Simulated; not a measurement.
# AlB3P4: one candidate of a structure search

The task: take a trial cell of AlB3P4 to zero force and stress.

Computed with an electronic-structure code (DFT PBE, scalar-relativistic, plane waves, PAW, unless a step's input says otherwise).

1 further run of the same task is left out (it didn't finish).

## (1) The structure to begin with

Symmetry: P-4m2, No. 115, tetragonal system. Conventional cell: a = 3.477 Å, b = 3.477 Å, c = 9.835 Å, α = 90.00°, β = 90.00°, γ = 90.00°. Around Al (site symmetry -4m2) lie 4 P at 2.13 Å. Around B (site symmetry 2mm) lie 4 P at 2.13 Å. B (site symmetry -4m2) has 4 P at 2.13 Å as nearest neighbours. Around P (site symmetry 2mm) lie 4 B at 2.13 Å. P (site symmetry 2mm) is surrounded by 2 Al at 2.13 Å and 2 B at 2.13 Å.

Structure file:

```
CELL_PARAMETERS angstrom
3.47713 0.00000 0.00000
0.00000 3.47713 0.00000
0.00000 0.00000 9.83481
ATOMIC_POSITIONS crystal
Al 0.00000 0.00000 0.00000
B 0.50000 0.50000 0.75000
B 0.00000 0.00000 0.50000
B 0.50000 0.50000 0.25000
P 0.50000 0.00000 0.62500
P 0.00000 0.50000 0.37500
P 0.50000 0.00000 0.12500
P 0.00000 0.50000 0.87500
```

The start is an ordering of an alloy on its end members' structure types: elements ordered on the sites of the BP type, B/Al on B (P-4m2, No. 115).

## (2) The guess as it stands, on a coarse mesh

File input.yaml:

```yaml
crystal:
  lattice:
    - [3.47712884, 0.0, 0.0]
    - [0.0, 3.47712884, 0.0]
    - [0.0, 0.0, 9.83480552]
  atoms:
    - { symbol: Al, position: [0.0, 0.0, 0.0] }
    - { symbol: B, position: [0.5, 0.5, 0.75] }
    - { symbol: B, position: [0.0, 0.0, 0.5] }
    - { symbol: B, position: [0.5, 0.5, 0.25] }
    - { symbol: P, position: [0.5, 0.0, 0.625] }
    - { symbol: P, position: [0.0, 0.5, 0.375] }
    - { symbol: P, position: [0.5, 0.0, 0.125] }
    - { symbol: P, position: [0.0, 0.5, 0.875] }
basis:
  ecutwfc: 420
kpoints:
  mp_grid: { grid: [6, 6, 2] }
hamiltonian:
  xc: pbe
scf:
  occupations: { method: gaussian, width: 0.1 }
  lower_state_search: "off"
output:
  forces: true
  stress: true
  eigenvalues: true
```

Launch:

```sh
$ dft run input.yaml --threads 1 --pin off --max-ram 2560MiB --backend cpu --events-out ev --progress --plain --runs-dir out
```

Standard output (excerpt; [...] marks lines left out):

```text
Warning: RAYON_NUM_THREADS=1 ignored (pool sized by the plan → 1); use --threads N
[...]
Pseudopotentials: kind: paw
Pseudopotential: Al, paw, valence charge 3, recommended cutoff 420 eV (normal), Al.paw
Pseudopotential: B, paw, valence charge 3, recommended cutoff 420 eV (normal), B.paw
Pseudopotential: P, paw, valence charge 5, recommended cutoff 420 eV (normal), P.paw
Functional definition: PBE
[...]
Crystal: 8 atoms, lattice volume = 118.907 Å³
Basis set: ecut = 420 eV, 2301 PW (Γ), exchange–correlation on 48×48×144 points (8 copies of the dense FFT grid, shifted against one another)
Bands: 24, of which v1, the nominal top of the filled ones, is band 16 counted from 1 (15 counted from 0)
Symmetry: 8 space group operations
Space group: P-4m2 (ITA 115), of the structure as read, at distance tolerance 4.9e-5 Å
k-points: 20 of 72
[...]
SCF iter   1: F=—  HF=-4028.288694 eV  |F-HF|=—  |Δ(HF+E_count)|=         —  Δρ=1.56e-3  dr2=9.82e-3  ethr=1.77e-3  ⟨swp⟩=7.3  Hψ=2928  notcnv=0
[...]
SCF iter   7: F=-4028.288575 eV  HF=-4028.288575 eV  |F-HF|=3.59e-9  |Δ(HF+E_count)|=   3.73e-8  Δρ=1.84e-6  dr2=6.66e-9  ethr=3.13e-10  ⟨swp⟩=9.3  Hψ=2242  notcnv=0
[...]
SCF converged after 7 iterations
Free energy (F): -4028.288575 eV
[...]
E sigma→0 (E₀):  -4028.288575 eV
Fermi energy:    7.492207 eV
[...]
--- Forces (eV/Å), atoms counted from 1 ---
  atom   1  Al     0.00000000     0.00000000     0.00000000
  atom   2  B     -0.00000000     0.00000000    -0.35964058
  atom   3  B     -0.00000000     0.00000000     0.00000000
  atom   4  B      0.00000000     0.00000000     0.35964058
  atom   5  P      0.00000000     0.00000000    -0.05843533
  atom   6  P     -0.00000000     0.00000000     0.05843533
  atom   7  P      0.00000000     0.00000000     5.18679447
  atom   8  P     -0.00000000     0.00000000    -5.18679447
[...]
--- Stress (GPa, compression-positive) ---
       -2.806333       0.000000       0.000000
        0.000000      -2.806333       0.000000
        0.000000       0.000000      -3.923922
  P = ⅓ Tr σ = -3.1789 GPa (-31.789 kbar)
--- Band table (eV; the first three rows and the last of 20) ---
  k-point 0: bands = ["-6.6853", "-5.4640", "-5.4601", "-3.0208", "-0.3927", "3.0921", "3.5815", "3.6641", "3.6641", "4.6190", "4.6190", "4.9666", "4.9666", "6.6925", "6.9587", "6.9587", "8.4994", "8.6242", "8.7868", "8.9109", "10.1004", "10.1177", "10.1178"]
[...]
```

It took 4.8 s on 1 thread of Intel Xeon at 2.70GHz, shared host; peak memory 0.35 GiB.

From the probe: pressure -3.2 GPa, largest force 5.19 eV/Å, gap on this mesh 1.06 eV. A guess like this is first relaxed loosely on the coarse mesh.

## (3) Rough relaxation on the coarse mesh

input.yaml, as its differences from that of step 2:

```diff
@@ -27 +27,6 @@
   eigenvalues: true
+relax:
+  adjacent_minimum: "off"
+  f_tol: 0.04
+  max_steps: 70
+  cell: { stress_tol: 0.4 }
```

Launch:

```sh
$ dft run input.yaml --threads 1 --pin off --max-ram 2560MiB --backend cpu --events-out ev --progress --plain --runs-dir out
```

Standard output:

```text
Warning: RAYON_NUM_THREADS=1 ignored (pool sized by the plan → 1); use --threads N
Engine: dft, x86_64-unknown-linux-gnu
Pseudopotentials: kind: paw
Pseudopotential: Al, paw, valence charge 3, recommended cutoff 420 eV (normal), Al.paw
Pseudopotential: B, paw, valence charge 3, recommended cutoff 420 eV (normal), B.paw
Pseudopotential: P, paw, valence charge 5, recommended cutoff 420 eV (normal), P.paw
Functional definition: PBE
  parameter kappa = 0.804
  parameter beta = 0.06672455060314922
  exchange = pbe_x(kappa = kappa, mu = beta*pi^2/3)
  correlation = pbe_c(beta = beta)
Crystal: 8 atoms, lattice volume = 118.907 Å³
Basis set: ecut = 420 eV, 2301 PW (Γ), exchange–correlation on 48×48×144 points (8 copies of the dense FFT grid, shifted against one another)
Bands: 24, of which v1, the nominal top of the filled ones, is band 16 counted from 1 (15 counted from 0)
Symmetry: 8 space group operations
Space group: P-4m2 (ITA 115), of the structure as read, at distance tolerance 4.9e-5 Å
k-points: 20 of 72
Non-local potential: Al, projectors of the file, l = 0: 2, l = 1: 2, l = 2: 1
Non-local potential: B, projectors of the file, l = 0: 2, l = 1: 2, l = 2: 1
Non-local potential: P, projectors of the file, l = 0: 2, l = 1: 2, l = 2: 2
PAW form: soft (Blöchl's): semilocal exchange-correlation on the pseudo side does not see the compensation charge
PAW one-centre angular grid: Al, 110 points (default); XC on 64 Gauss nodes
PAW one-centre angular grid: B, 110 points (default); XC on 64 Gauss nodes
PAW one-centre angular grid: P, 110 points (default); XC on 64 Gauss nodes
Initial density: superposition of atomic densities (neutral atoms: chi_scale 0, normalization atom), corrected by the library's trained network
Initial wavefunctions: pseudopotential atomic-orbital guess
Functional: x = pbe(κ = 0.804, μ = 0.2195149727645171), c = pbe(β = 0.06672455060314922)
SCF iter   1: F=—  HF=-4028.288694 eV  |F-HF|=—  |Δ(HF+E_count)|=         —  Δρ=1.56e-3  dr2=9.82e-3  ethr=1.77e-3  ⟨swp⟩=7.3  Hψ=2928  notcnv=0
preconditioner: auto → Resta (q_TF=auto, 2.192 Å⁻¹)  ε∞=5.2  [insulator: Δε(μ)=1.055 eV  Ē_g=9.414 eV  σ=0.100 eV  W_gap=1.00  n_scr=18 (ndim 8)  ℏωp=19.3 eV  f_vac=0.000  D(μ)=0.00/eV (n_scr^D=0)  ε∞_Penn≈5.2]
SCF iter   2: F=—  HF=-4028.288866 eV  |F-HF|=—  |Δ(HF+E_count)|=   1.72e-4  Δρ=1.07e-3  dr2=1.84e-3  ethr=3.07e-5  ⟨swp⟩=2.1  Hψ=876  notcnv=0  defer=1
SCF iter   3: F=—  HF=-4028.288624 eV  |F-HF|=—  |Δ(HF+E_count)|=   2.42e-4  Δρ=3.52e-4  dr2=2.80e-4  ethr=5.74e-6  ⟨swp⟩=2.5  Hψ=688  notcnv=0  defer=1
SCF iter   4: F=—  HF=-4028.288627 eV  |F-HF|=—  |Δ(HF+E_count)|=   2.80e-6  Δρ=1.01e-4  dr2=2.50e-5  ethr=8.76e-7  ⟨swp⟩=2.8  Hψ=740  notcnv=0  defer=1
SCF iter   5: F=—  HF=-4028.288574 eV  |F-HF|=—  |Δ(HF+E_count)|=   5.29e-5  Δρ=2.90e-5  dr2=1.54e-6  ethr=7.83e-8  ⟨swp⟩=2.8  Hψ=720  notcnv=0  defer=1
SCF iter   6: F=—  HF=-4028.288575 eV  |F-HF|=—  |Δ(HF+E_count)|=   5.02e-7  Δρ=7.80e-6  dr2=1.44e-7  ethr=4.82e-9  ⟨swp⟩=2.1  Hψ=700  notcnv=0  defer=1
SCF iter   7: F=-4028.288575 eV  HF=-4028.288575 eV  |F-HF|=3.80e-9  |Δ(HF+E_count)|=   3.72e-8  Δρ=1.84e-6  dr2=6.58e-9  ethr=3.13e-10  ⟨swp⟩=10.3  Hψ=2395  notcnv=0
SCF 1 converged in 7 iterations: F = -4028.288575 eV  dr2 = 6.58e-9
relax step   1: F+E_penalty+E_count = -4028.28857470 eV  Δ(F+E_penalty+E_count) = +0.000e0 eV  max|allowed force component| = 5.187e0 eV/Å  Δτ_max = 0.0000 Å  P = -3.179 GPa  Ω = 118.907 Å³  (7 SCF iters, dr2 threshold 1.00e-7 eV, accepted)
Crystal: 8 atoms, lattice volume = 115.664 Å³
Basis set: ecut = 420 eV, 2245 PW (Γ), exchange–correlation on 48×48×144 points (8 copies of the dense FFT grid, shifted against one another)
Initial density: handed on by an earlier stage of this run
Initial wavefunctions: those handed on with the density
iter 1 solved again at ethr=1.13e-3 eV; its pass at ethr=3.10e-3 eV (dr2=3.61e-1 eV) is discarded
SCF iter   1: F=—  HF=-4029.915194 eV  |F-HF|=—  |Δ(HF+E_count)|=         —  Δρ=1.54e-2  dr2=3.67e-1  ethr=1.13e-3  ⟨swp⟩=1.3  Hψ=3515  notcnv=0
preconditioner: auto → Resta (q_TF=auto, 2.202 Å⁻¹)  ε∞=5.1  [insulator: Δε(μ)=0.894 eV  Ē_g=9.622 eV  σ=0.100 eV  W_gap=1.00  n_scr=18 (ndim 8)  ℏωp=19.5 eV  f_vac=0.000  D(μ)=0.00/eV (n_scr^D=0)  ε∞_Penn≈5.1]
SCF iter   2: F=—  HF=-4029.848837 eV  |F-HF|=—  |Δ(HF+E_count)|=   6.64e-2  Δρ=7.02e-3  dr2=4.28e-2  ethr=1.13e-3  ⟨swp⟩=3.3  Hψ=810  notcnv=0
SCF iter   3: F=—  HF=-4029.843331 eV  |F-HF|=—  |Δ(HF+E_count)|=   5.51e-3  Δρ=2.07e-3  dr2=3.51e-3  ethr=1.34e-4  ⟨swp⟩=2.3  Hψ=697  notcnv=0  defer=1
SCF iter   4: F=—  HF=-4029.843475 eV  |F-HF|=—  |Δ(HF+E_count)|=   1.43e-4  Δρ=3.19e-4  dr2=1.71e-4  ethr=1.10e-5  ⟨swp⟩=2.4  Hψ=780  notcnv=0  defer=1
SCF iter   5: F=—  HF=-4029.843520 eV  |F-HF|=—  |Δ(HF+E_count)|=   4.50e-5  Δρ=9.50e-5  dr2=1.29e-5  ethr=5.34e-7  ⟨swp⟩=2.6  Hψ=802  notcnv=0  defer=1
SCF iter   6: F=-4029.843532 eV  HF=-4029.843532 eV  |F-HF|=4.25e-7  |Δ(HF+E_count)|=   1.17e-5  Δρ=2.33e-5  dr2=7.33e-7  ethr=2.50e-9  ⟨swp⟩=7.8  Hψ=2914  notcnv=0
SCF 2 converged in 6 iterations: F = -4029.843532 eV  dr2 = 7.33e-7
relax step   2: F+E_penalty+E_count = -4029.84353197 eV  Δ(F+E_penalty+E_count) = -1.555e0 eV  max|allowed force component| = 1.882e0 eV/Å  Δτ_max = 0.1981 Å  P = -4.146 GPa  Ω = 115.664 Å³  energy of the carried Pulay correction = +1.481e-3 eV  (6 SCF iters, dr2 threshold 8.00e-7 eV, accepted)
Crystal: 8 atoms, lattice volume = 108.625 Å³
Basis set: ecut = 420 eV, 2145 PW (Γ), exchange–correlation on 48×48×144 points (8 copies of the dense FFT grid, shifted against one another)
iter 1 solved again at ethr=2.70e-3 eV; its pass at ethr=3.10e-3 eV (dr2=8.63e-1 eV) is discarded
SCF iter   1: F=—  HF=-4030.395195 eV  |F-HF|=—  |Δ(HF+E_count)|=         —  Δρ=2.25e-2  dr2=8.67e-1  ethr=2.70e-3  ⟨swp⟩=1.0  Hψ=3724  notcnv=0
preconditioner: auto → Resta (q_TF=auto, 2.226 Å⁻¹)  ε∞=5.1  [insulator: Δε(μ)=0.322 eV  Ē_g=9.912 eV  σ=0.100 eV  W_gap=0.98  n_scr=18 (ndim 8)  ℏωp=20.2 eV  f_vac=0.000  D(μ)=0.10/eV (n_scr^D=0)  ε∞_Penn≈5.1]
SCF iter   2: F=—  HF=-4030.244935 eV  |F-HF|=—  |Δ(HF+E_count)|=   1.50e-1  Δρ=9.66e-3  dr2=8.02e-2  ethr=2.70e-3  ⟨swp⟩=3.1  Hψ=785  notcnv=0
SCF iter   3: F=—  HF=-4030.235986 eV  |F-HF|=—  |Δ(HF+E_count)|=   8.95e-3  Δρ=3.44e-3  dr2=1.03e-2  ethr=2.51e-4  ⟨swp⟩=1.6  Hψ=687  notcnv=0  defer=9
SCF iter   4: F=—  HF=-4030.236224 eV  |F-HF|=—  |Δ(HF+E_count)|=   2.38e-4  Δρ=3.88e-4  dr2=1.88e-4  ethr=3.22e-5  ⟨swp⟩=2.8  Hψ=761  notcnv=0  defer=9
SCF iter   5: F=—  HF=-4030.236361 eV  |F-HF|=—  |Δ(HF+E_count)|=   1.37e-4  Δρ=1.20e-4  dr2=1.68e-5  ethr=5.88e-7  ⟨swp⟩=2.2  Hψ=691  notcnv=0  defer=9
SCF iter   6: F=-4030.236379 eV  HF=-4030.236379 eV  |F-HF|=1.92e-7  |Δ(HF+E_count)|=   1.79e-5  Δρ=2.25e-5  dr2=6.80e-7  ethr=2.50e-9  ⟨swp⟩=10.2  Hψ=3048  notcnv=0
SCF 3 converged in 6 iterations: F = -4030.236379 eV  dr2 = 6.80e-7
relax step   3: F+E_penalty+E_count = -4030.23637923 eV  Δ(F+E_penalty+E_count) = -3.928e-1 eV  max|allowed force component| = 5.326e-1 eV/Å  Δτ_max = 0.1968 Å  P = +1.472 GPa  Ω = 108.625 Å³  energy of the carried Pulay correction = +4.841e-3 eV  (6 SCF iters, dr2 threshold 8.00e-7 eV, accepted)
Crystal: 8 atoms, lattice volume = 110.017 Å³
Basis set: ecut = 420 eV, 2169 PW (Γ), exchange–correlation on 48×48×144 points (8 copies of the dense FFT grid, shifted against one another)
iter 1 solved again at ethr=2.02e-4 eV; its pass at ethr=3.10e-3 eV (dr2=6.47e-2 eV) is discarded
SCF iter   1: F=—  HF=-4030.369104 eV  |F-HF|=—  |Δ(HF+E_count)|=         —  Δρ=5.90e-3  dr2=6.66e-2  ethr=2.02e-4  ⟨swp⟩=1.4  Hψ=3225  notcnv=0
preconditioner: auto → Resta (q_TF=auto, 2.221 Å⁻¹)  ε∞=5.2  [insulator: Δε(μ)=0.572 eV  Ē_g=9.821 eV  σ=0.100 eV  W_gap=1.00  n_scr=18 (ndim 8)  ℏωp=20.0 eV  f_vac=0.000  D(μ)=0.00/eV (n_scr^D=0)  ε∞_Penn≈5.2]
SCF iter   2: F=—  HF=-4030.358538 eV  |F-HF|=—  |Δ(HF+E_count)|=   1.06e-2  Δρ=2.54e-3  dr2=5.38e-3  ethr=2.02e-4  ⟨swp⟩=2.1  Hψ=606  notcnv=0
SCF iter   3: F=—  HF=-4030.358376 eV  |F-HF|=—  |Δ(HF+E_count)|=   1.61e-4  Δρ=9.56e-4  dr2=7.39e-4  ethr=1.68e-5  ⟨swp⟩=2.2  Hψ=627  notcnv=0
SCF iter   4: F=—  HF=-4030.358536 eV  |F-HF|=—  |Δ(HF+E_count)|=   1.59e-4  Δρ=1.20e-4  dr2=2.41e-5  ethr=2.31e-6  ⟨swp⟩=2.4  Hψ=810  notcnv=0
SCF iter   5: F=—  HF=-4030.358539 eV  |F-HF|=—  |Δ(HF+E_count)|=   3.68e-6  Δρ=3.77e-5  dr2=1.80e-6  ethr=7.53e-8  ⟨swp⟩=2.1  Hψ=745  notcnv=0
SCF iter   6: F=-4030.358541 eV  HF=-4030.358541 eV  |F-HF|=8.17e-8  |Δ(HF+E_count)|=   1.72e-6  Δρ=8.39e-6  dr2=8.12e-8  ethr=2.50e-9  ⟨swp⟩=7.9  Hψ=2460  notcnv=0
SCF 4 converged in 6 iterations: F = -4030.358541 eV  dr2 = 8.12e-8
relax step   4: F+E_penalty+E_count = -4030.35854112 eV  Δ(F+E_penalty+E_count) = -1.222e-1 eV  max|allowed force component| = 4.717e-2 eV/Å  Δτ_max = 0.0456 Å  P = +0.241 GPa  Ω = 110.017 Å³  energy of the carried Pulay correction = +4.160e-3 eV  (6 SCF iters, dr2 threshold 8.00e-7 eV, accepted)
Crystal: 8 atoms, lattice volume = 110.179 Å³
iter 1 solved again at ethr=7.53e-7 eV; its pass at ethr=3.10e-3 eV (dr2=2.41e-4 eV) is discarded
SCF iter   1: F=—  HF=-4030.359652 eV  |F-HF|=—  |Δ(HF+E_count)|=         —  Δρ=3.88e-4  dr2=2.70e-4  ethr=7.53e-7  ⟨swp⟩=3.2  Hψ=2972  notcnv=0
preconditioner: auto → Resta (q_TF=auto, 2.220 Å⁻¹)  ε∞=5.2  [insulator: Δε(μ)=0.519 eV  Ē_g=9.822 eV  σ=0.100 eV  W_gap=1.00  n_scr=18 (ndim 8)  ℏωp=20.0 eV  f_vac=0.000  D(μ)=0.00/eV (n_scr^D=0)  ε∞_Penn≈5.2]
SCF iter   2: F=—  HF=-4030.359658 eV  |F-HF|=—  |Δ(HF+E_count)|=   6.39e-6  Δρ=1.96e-4  dr2=3.62e-5  ethr=7.53e-7  ⟨swp⟩=1.6  Hψ=509  notcnv=0
SCF iter   3: F=—  HF=-4030.359657 eV  |F-HF|=—  |Δ(HF+E_count)|=   7.62e-7  Δρ=5.90e-5  dr2=3.03e-6  ethr=1.13e-7  ⟨swp⟩=2.7  Hψ=689  notcnv=0
SCF iter   4: F=-4030.359658 eV  HF=-4030.359658 eV  |F-HF|=4.04e-8  |Δ(HF+E_count)|=   7.01e-7  Δρ=7.87e-6  dr2=8.81e-8  ethr=2.50e-9  ⟨swp⟩=8.2  Hψ=2408  notcnv=0
SCF 5 converged in 4 iterations: F = -4030.359658 eV  dr2 = 8.81e-8
relax step   5: F+E_penalty+E_count = -4030.35965823 eV  Δ(F+E_penalty+E_count) = -1.117e-3 eV  max|allowed force component| = 7.624e-3 eV/Å  Δτ_max = 0.0024 Å  P = -0.003 GPa  Ω = 110.179 Å³  energy of the carried Pulay correction = +4.081e-3 eV  (4 SCF iters, dr2 threshold 8.00e-7 eV, accepted)
Initial wavefunctions: pseudopotential atomic-orbital guess (no wavefunctions were taken with the density)
iter 1 solved again at ethr=4.78e-7 eV; its pass at ethr=3.10e-3 eV (dr2=1.53e-4 eV) is discarded
SCF iter   1: F=—  HF=-4030.356589 eV  |F-HF|=—  |Δ(HF+E_count)|=         —  Δρ=9.96e-5  dr2=1.18e-6  ethr=4.78e-7  ⟨swp⟩=3.5  Hψ=4282  notcnv=0
preconditioner: auto → Resta (q_TF=auto, 2.220 Å⁻¹)  ε∞=5.2  [insulator: Δε(μ)=0.524 eV  Ē_g=9.822 eV  σ=0.100 eV  W_gap=1.00  n_scr=18 (ndim 8)  ℏωp=20.0 eV  f_vac=0.000  D(μ)=0.00/eV (n_scr^D=0)  ε∞_Penn≈5.2]
SCF iter   2: F=—  HF=-4030.356639 eV  |F-HF|=—  |Δ(HF+E_count)|=   5.03e-5  Δρ=5.29e-5  dr2=3.29e-7  ethr=3.69e-9  ⟨swp⟩=2.5  Hψ=818  notcnv=0
SCF iter   3: F=—  HF=-4030.356642 eV  |F-HF|=—  |Δ(HF+E_count)|=   3.02e-6  Δρ=3.91e-6  dr2=5.19e-9  ethr=1.03e-9  ⟨swp⟩=2.0  Hψ=801  notcnv=0
SCF iter   4: F=-4030.356642 eV  HF=-4030.356642 eV  |F-HF|=7.65e-10  |Δ(HF+E_count)|=   1.71e-8  Δρ=7.42e-7  dr2=5.90e-10  ethr=1.60e-11  ⟨swp⟩=7.5  Hψ=2183  notcnv=0
SCF 6 converged in 4 iterations: F = -4030.356642 eV  dr2 = 5.90e-10
relax step   6: F+E_penalty+E_count = -4030.35664195 eV  Δ(F+E_penalty+E_count) = +3.016e-3 eV  max|allowed force component| = 7.382e-3 eV/Å  Δτ_max = 0.0000 Å  P = -0.032 GPa  Ω = 110.179 Å³  stress off target by 3.95e-2 GPa  SCF on the basis re-selected at this cell (its energy is not comparable with the rows above)  (4 SCF iters)
basis re-selected at this cell: Δ(F+E_penalty+E_count) = +3.016e-3 eV, ΔP = -0.030 GPa vs the last step (what re-selecting the basis moved, of the pressure what is left beyond the Pulay correction that the steps carried, after the strain that the cell walked since its last selection, with what the two solves' SCF thresholds leave and, on support functions, any second-order correction that the steps lacked; it is no measure of the basis error at this ecutwfc). This SCF's stress stands 3.95e-2 GPa from its target on what of the cell is left free (relax.cell.stress_tol is 4.00e-1 GPa) and its largest allowed force component is 7.38e-3 eV/Å (relax.f_tol is 4.00e-2 eV/Å): within both
SCF converged after 4 iterations
Free energy (F): -4030.356642 eV
Harris-Foulkes:  -4030.356642 eV  (|F-HF|=7.65e-10)
Internal energy: -4030.356640 eV  (E = F + TS)
E sigma→0 (E₀):  -4030.356641 eV
Entropy (-TS):   -0.000002 eV (-0.000 meV/atom)
Fermi energy:    8.854984 eV
--- Per-component energies (eV) ---
  E_band       = 64.554010
  E_kinetic    = 453.442637
  E_local      = -368.605679  (includes V_loc(G=0)·N_el)
  E_nonlocal   = 179.935621
  E_hartree    = 115.531152
  E_xc         = -384.322308
  E_vxc        = -389.316755  (∫ρ·V_xc dr)
  E_paw        = -2980.786062  (= ΣΔE_a)
  E_vpaw       = -41.964230  (= ΣTr[D̂ρ^β])
  E_aug_tail   = 0.000001  (compensation charges beyond the density's cutoff)
  E_ewald      = -1045.552001
  E_smearing   = -0.000002  (= −TS)
  E_closure    = 0.000000  (closes the sum)
  Σ components = -4030.356642   (vs F -4030.356642, Δ=0.00e0)
--- Forces (eV/Å), atoms counted from 1 ---
  atom   1  Al     0.00000000    -0.00000000    -0.00000000
  atom   2  B      0.00000000    -0.00000000    -0.00035269
  atom   3  B      0.00000000    -0.00000000    -0.00000000
  atom   4  B      0.00000000    -0.00000000     0.00035269
  atom   5  P     -0.00000000     0.00000000     0.00513162
  atom   6  P     -0.00000000     0.00000000    -0.00513162
  atom   7  P     -0.00000000     0.00000000     0.00738231
  atom   8  P     -0.00000000     0.00000000    -0.00738231
  max |Σ_I F_I| component: 1.11e-15 eV/Å
--- Stress (GPa, compression-positive) ---
       -0.039502       0.000000      -0.000000
        0.000000      -0.039502       0.000000
       -0.000000       0.000000      -0.017647
  P = ⅓ Tr σ = -0.0322 GPa (-0.322 kbar)
--- Band table (eV; the first three rows and the last of 20) ---
  k-point 0: bands = ["-6.5898", "-5.4532", "-4.5454", "-2.2858", "0.1843", "4.0244", "4.0373", "4.0373", "4.3750", "5.0344", "5.0344", "6.3209", "6.3209", "7.8884", "8.5871", "8.5871", "9.1858", "9.2035", "9.9727", "10.0526", "11.4125", "11.5342", "11.5342", "12.1233"]
  k-point 1: bands = ["-6.5188", "-5.7615", "-3.8162", "-3.1167", "1.6060", "1.8371", "4.0665", "4.0665", "4.9194", "4.9194", "6.3413", "6.5542", "6.5542", "6.8561", "8.2684", "8.2684", "9.1105", "9.2294", "10.1646", "10.3341", "10.8474", "11.4393", "12.2827", "12.2827"]
  k-point 2: bands = ["-6.2901", "-5.1770", "-4.2856", "-2.2282", "0.3617", "2.5436", "2.7366", "3.7625", "4.2782", "5.2180", "5.2307", "5.6412", "6.4125", "6.6711", "7.2230", "8.5084", "9.6368", "10.4892", "10.8561", "11.3764", "11.7788", "11.8210", "12.3175", "13.1133"]
  k-point 19: bands = ["-2.4173", "-2.4173", "-1.9272", "-1.9272", "-0.3071", "-0.1758", "-0.1063", "2.3326", "3.2276", "3.3938", "3.3938", "3.7374", "3.7877", "4.0725", "4.0725", "4.2063", "10.1651", "10.1651", "10.3766", "10.8704", "10.9067", "11.2291", "11.3783", "11.3783"]
--- Relaxed structure (5 steps of the walk, 5 accepted, 1 SCFs on fresh bases) ---
  F+E_penalty+E_count = -4030.35664195 eV   max|allowed force component| = 7.382e-3 eV/Å   (the final SCF, on the basis selected at the relaxed cell)
  cell:  # Å, volume = 110.1792 Å³
    - [3.347960179995695, 0.0, -4.221698184719549e-33]
    - [0.0, 3.347960179995695, 0.0]
    - [-1.1940765649297537e-32, 0.0, 9.829673832680383]
  atoms:
    - { symbol: Al, position: [6.587771213003336e-33, 0.0, 5.271098971615262e-82] }
    - { symbol: B, position: [0.49999999999999994, 0.49999999999999994, 0.7273188149888258] }
    - { symbol: B, position: [-3.1606069981461094e-33, 0.0, 0.49999999999999994] }
    - { symbol: B, position: [0.49999999999999994, 0.49999999999999994, 0.27268118501117394] }
    - { symbol: P, position: [0.49999999999999994, 0.0, 0.6136001658370771] }
    - { symbol: P, position: [-2.3020850534141977e-33, 0.49999999999999994, 0.38639983416292273] }
    - { symbol: P, position: [0.49999999999999994, 0.0, 0.16075561933604218] }
    - { symbol: P, position: [6.532382700439987e-33, 0.49999999999999994, 0.8392443806639576] }
```

It took 43 s on 1 thread of Intel Xeon at 2.70GHz, shared host; peak memory 0.38 GiB.

The steps of the relaxation:

```
step  E - E(step 1) (eV/cell)  largest force component (eV/Å)  pressure (GPa)  volume (Å³)
   1                   0.0000                          5.1868           -3.18       118.91
   2                  -1.5550                          1.8816           -4.15       115.66
   3                  -1.9478                          0.5326            1.47       108.62
   4                  -2.0700                          0.0472            0.24       110.02
   5                  -2.0711                          0.0076            0.00       110.18
   6                  -2.0681                          0.0074           -0.03       110.18
```

Step 1 is the start. Step 6 repeats the geometry before it on a plane-wave basis chosen anew for that cell, so its energy need not be comparable with the rows above.

|  | before | after | change |
| --- | --- | --- | --- |
| a (Å) | 3.477 | 3.348 | -3.7 % |
| b (Å) | 3.477 | 3.348 | -3.7 % |
| c (Å) | 9.835 | 9.830 | -0.1 % |
| volume (Å³/atom) | 14.86 | 13.77 | -7.3 % |
| shortest distance (Å) | 2.129 | 2.003 | -5.9 % |
| space group (0.01 Å) | P-4m2 | P-4m2 | same |

Forces and stress were held to the start's 8 operations: a distortion of lower symmetry was not tested.

[end of part 1 of 2]
